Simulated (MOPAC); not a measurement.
**One shape, several levels: BSiNH4F2 (SMILES FBN[SiH2]F)**

We compute a comparison of 6 runs (AM1, MNDO, PM3, PM6, PM6-D3H4, PM7) of BSiNH4F2. 

Program for the calculation: MOPAC 23.2.5.

## (1) The structure to begin with

BSiNH4F2 has 9 atoms, charge 0, and is taken as a singlet. As SMILES, `FBN[SiH2]F`. The shape is that of a GFN2-xTB optimisation. This is one conformer, not always the lowest.

Bond lengths: F1–B2 1.328 Å, B2–N3 1.395 Å, N3–Si4 1.731 Å, Si4–F5 1.608 Å, B2–H6 1.169 Å, N3–H7 1.012 Å, Si4–H8 1.454 Å, Si4–H9 1.454 Å. Some angles: F1–B2–N3 118.6°, B2–N3–Si4 129.7°, N3–Si4–F5 102.6°, F1–B2–H6 118.7°, N3–B2–H6 122.7°, B2–N3–H7 115.2°, Si4–N3–H7 115.1°, N3–Si4–H8 111.9°, N3–Si4–H9 112.0°, F5–Si4–H8 106.3°.

## (2) Energy and forces at AM1 (run 1)

File calc.mop:

```
AM1 DISP GRADIENTS BONDS 1SCF AUX(PRECISION=6) THREADS=1
gradient of BF2H4NSi

F -2.249240 1 0.342050 1 1.497450 1
B -1.449290 1 -0.195620 1 0.583490 1
N -0.175800 1 0.346230 1 0.408730 1
Si 1.086310 1 -0.124520 1 -0.678950 1
F 2.231570 1 0.963570 1 -0.379660 1
H -1.842010 1 -1.102530 1 -0.041630 1
H 0.044880 1 1.131190 1 1.007970 1
H 1.651850 1 -1.417690 1 -0.328130 1
H 0.701730 1 0.057320 1 -2.069260 1
```

Launch:

```console
$ mopac calc.mop
```

calc.out:

```text
MOPAC v23.2.5
AM1 CALCULATION RESULTS
[...]
           Empirical Formula: H4 N F2 B Si  =     9 atoms
      MOLECULAR POINT GROUP   :   Cs
[...]
     SCF FIELD WAS ACHIEVED
[...]
                              SUM =       -217.37493 KCAL/MOL = FINAL HEAT OF FORMATION
          TOTAL ENERGY            =      -1390.88050 EV
          ELECTRONIC ENERGY       =      -3383.67058 EV
          CORE-CORE REPULSION     =       1992.79008 EV
          COSMO AREA              =        123.63 SQUARE ANGSTROMS
          COSMO VOLUME            =        111.66 CUBIC ANGSTROMS
          GRADIENT NORM           =         77.56550          =       25.85517 PER ATOM
          IONIZATION POTENTIAL    =         10.733224 EV
          HOMO LUMO ENERGIES (EV) =        -10.733  1.108
          NO. OF FILLED LEVELS    =         15
          MOLECULAR WEIGHT        =         94.9306         POINT GROUP:  Cs
[...]
 DIPOLE           X         Y         Z       TOTAL
 POINT-CHG.     0.205    -1.820    -1.666     2.476
 HYBRID         0.014     0.819     0.722     1.092
 SUM            0.219    -1.002    -0.945     1.394
[...]
 * JOB ENDED NORMALLY *
[...]
```

Run time: 0.04 s. Hardware: 1 thread of Arm Neoverse N1, shared host.

## (3) Energy and gradient at MNDO (run 2)

File bf2h4nsi.mop:

```
MNDO 1SCF BONDS DISP GRADIENTS AUX(PRECISION=6) THREADS=1
BF2H4NSi

F -2.249240 1 0.342050 1 1.497450 1
B -1.449290 1 -0.195620 1 0.583490 1
N -0.175800 1 0.346230 1 0.408730 1
Si 1.086310 1 -0.124520 1 -0.678950 1
F 2.231570 1 0.963570 1 -0.379660 1
H -1.842010 1 -1.102530 1 -0.041630 1
H 0.044880 1 1.131190 1 1.007970 1
H 1.651850 1 -1.417690 1 -0.328130 1
H 0.701730 1 0.057320 1 -2.069260 1
```

Launch:

```console
$ mopac bf2h4nsi.mop
```

bf2h4nsi.out:

```text
MOPAC v23.2.5
MNDO CALCULATION RESULTS
[...]
           Empirical Formula: H4 N F2 B Si  =     9 atoms
      MOLECULAR POINT GROUP   :   Cs
[...]
     SCF FIELD WAS ACHIEVED
[...]
                              SUM =       -227.65168 KCAL/MOL = FINAL HEAT OF FORMATION
          TOTAL ENERGY            =      -1386.74676 EV
          ELECTRONIC ENERGY       =      -3385.17011 EV
          CORE-CORE REPULSION     =       1998.42335 EV
          COSMO AREA              =        123.63 SQUARE ANGSTROMS
          COSMO VOLUME            =        111.66 CUBIC ANGSTROMS
          GRADIENT NORM           =         64.31989          =       21.43996 PER ATOM
          IONIZATION POTENTIAL    =         11.308176 EV
          HOMO LUMO ENERGIES (EV) =        -11.308  1.369
          NO. OF FILLED LEVELS    =         15
          MOLECULAR WEIGHT        =         94.9306         POINT GROUP:  Cs
[...]
 DIPOLE           X         Y         Z       TOTAL
 POINT-CHG.     0.889    -1.939    -2.116     3.004
 HYBRID        -0.070     0.737     0.692     1.013
 SUM            0.819    -1.202    -1.424     2.035
[...]
 * JOB ENDED NORMALLY *
[...]
```

Run time: 0.04 s. Hardware: 1 thread of Arm Neoverse N1, shared host.

Runs 3 to 4 aren't shown in full; the table further down has their settings and results.

## (4) Energy and gradient at PM6-D3H4 (run 5)

File input.mop:

```
PM6-D3H4 1SCF BONDS GRADIENTS DISP THREADS=1 AUX(PRECISION=6)
BF2H4NSi charge 0

F     -2.249240 1     0.342050 1     1.497450 1
B     -1.449290 1    -0.195620 1     0.583490 1
N     -0.175800 1     0.346230 1     0.408730 1
Si     1.086310 1    -0.124520 1    -0.678950 1
F      2.231570 1     0.963570 1    -0.379660 1
H     -1.842010 1    -1.102530 1    -0.041630 1
H      0.044880 1     1.131190 1     1.007970 1
H      1.651850 1    -1.417690 1    -0.328130 1
H      0.701730 1     0.057320 1    -2.069260 1
```

Launch:

```console
$ mopac input.mop
```

input.out:

```text
MOPAC v23.2.5
PM6-D3H4 CALCULATION RESULTS
[...]
           Empirical Formula: H4 N F2 B Si  =     9 atoms
      MOLECULAR POINT GROUP   :   Cs
[...]
     SCF FIELD WAS ACHIEVED
[...]
                              SUM =       -209.90832 KCAL/MOL = FINAL HEAT OF FORMATION
          TOTAL ENERGY            =      -1309.43653 EV
          ELECTRONIC ENERGY       =      -3155.63217 EV
          CORE-CORE REPULSION     =       1846.19564 EV
          COSMO AREA              =        123.63 SQUARE ANGSTROMS
          COSMO VOLUME            =        111.66 CUBIC ANGSTROMS
          GRADIENT NORM           =         57.70523          =       19.23508 PER ATOM
          IONIZATION POTENTIAL    =         10.925478 EV
          HOMO LUMO ENERGIES (EV) =        -10.925 -0.091
          NO. OF FILLED LEVELS    =         15
          MOLECULAR WEIGHT        =         94.9306         POINT GROUP:  Cs
[...]
 DIPOLE           X         Y         Z       TOTAL
 POINT-CHG.     0.165    -2.416    -2.139     3.231
 HYBRID         0.152     1.517     1.254     1.974
 SUM            0.317    -0.899    -0.885     1.301
[...]
 * JOB ENDED NORMALLY *
[...]
```

Wall time 0.04 s (1 thread of Arm Neoverse N1, shared host).

## (5) Energy and forces at PM7 (run 6)

File job.mop:

```
PM7 1SCF DISP GRADIENTS BONDS AUX(PRECISION=9) THREADS=1
BF2H4NSi, PM7

F -2.249240 1 0.342050 1 1.497450 1
B -1.449290 1 -0.195620 1 0.583490 1
N -0.175800 1 0.346230 1 0.408730 1
Si 1.086310 1 -0.124520 1 -0.678950 1
F 2.231570 1 0.963570 1 -0.379660 1
H -1.842010 1 -1.102530 1 -0.041630 1
H 0.044880 1 1.131190 1 1.007970 1
H 1.651850 1 -1.417690 1 -0.328130 1
H 0.701730 1 0.057320 1 -2.069260 1
```

Launch:

```console
$ mopac job.mop
```

job.out:

```text
MOPAC v23.2.5
PM7 CALCULATION RESULTS
[...]
           Empirical Formula: H4 N F2 B Si  =     9 atoms
      MOLECULAR POINT GROUP   :   Cs
[...]
     SCF FIELD WAS ACHIEVED
[...]
                              SUM =       -216.23789 KCAL/MOL = FINAL HEAT OF FORMATION
          TOTAL ENERGY            =      -1334.70269 EV
          ELECTRONIC ENERGY       =      -3233.22725 EV
          CORE-CORE REPULSION     =       1898.52457 EV
          COSMO AREA              =        123.63 SQUARE ANGSTROMS
          COSMO VOLUME            =        111.66 CUBIC ANGSTROMS
          GRADIENT NORM           =         68.32993          =       22.77664 PER ATOM
          IONIZATION POTENTIAL    =         11.092967 EV
          HOMO LUMO ENERGIES (EV) =        -11.093 -0.062
          NO. OF FILLED LEVELS    =         15
          MOLECULAR WEIGHT        =         94.9306         POINT GROUP:  Cs
[...]
 DIPOLE           X         Y         Z       TOTAL
 POINT-CHG.     0.660    -2.973    -2.882     4.192
 HYBRID         0.303     1.737     1.369     2.233
 SUM            0.963    -1.235    -1.513     2.177
[...]
 * JOB ENDED NORMALLY *
[...]
```

Wall time 0.04 s (1 thread of Arm Neoverse N1, shared host).

## (6) Overview of the runs

```csv
run,level,heat of formation (kcal/mol),dipole moment (D),HOMO energy (eV),LUMO energy (eV),wall time
1,AM1,-217.37,1.39,-10.73,1.11,0.04 s
2,MNDO,-227.65,2.04,-11.31,1.37,0.04 s
3,PM3,-209.13,2.25,-10.21,0.04,0.04 s
4,PM6,-209.35,1.30,-10.93,-0.09,0.04 s
5,PM6-D3H4,-209.91,1.30,-10.93,-0.09,0.04 s
6,PM7,-216.24,2.18,-11.09,-0.06,0.04 s
```

## (7) Outcome

| quantity | value |
| --- | --- |
| run 6: total energy | -49.04942 Eh |
| run 6: dipole moment | 2.18 D |
| run 6: HOMO energy | -11.09 eV |
| run 6: LUMO energy | -0.06 eV |
| run 6: HOMO–LUMO gap | 11.03 eV |
| run 6: dispersion energy | -1.30 kJ/mol |
| run 6: heat of formation at this unrelaxed shape | -216.2 kcal/mol |
| run 6: largest force on an atom | 2.066 eV/Å |

What this shows: The dipole moment runs from 1.30 D (PM6) to 2.25 D (PM3). The HOMO–LUMO gap runs from 10.26 eV (PM3) to 12.68 eV (MNDO). All runs together took 0.24 s, the longest 0.04 s.
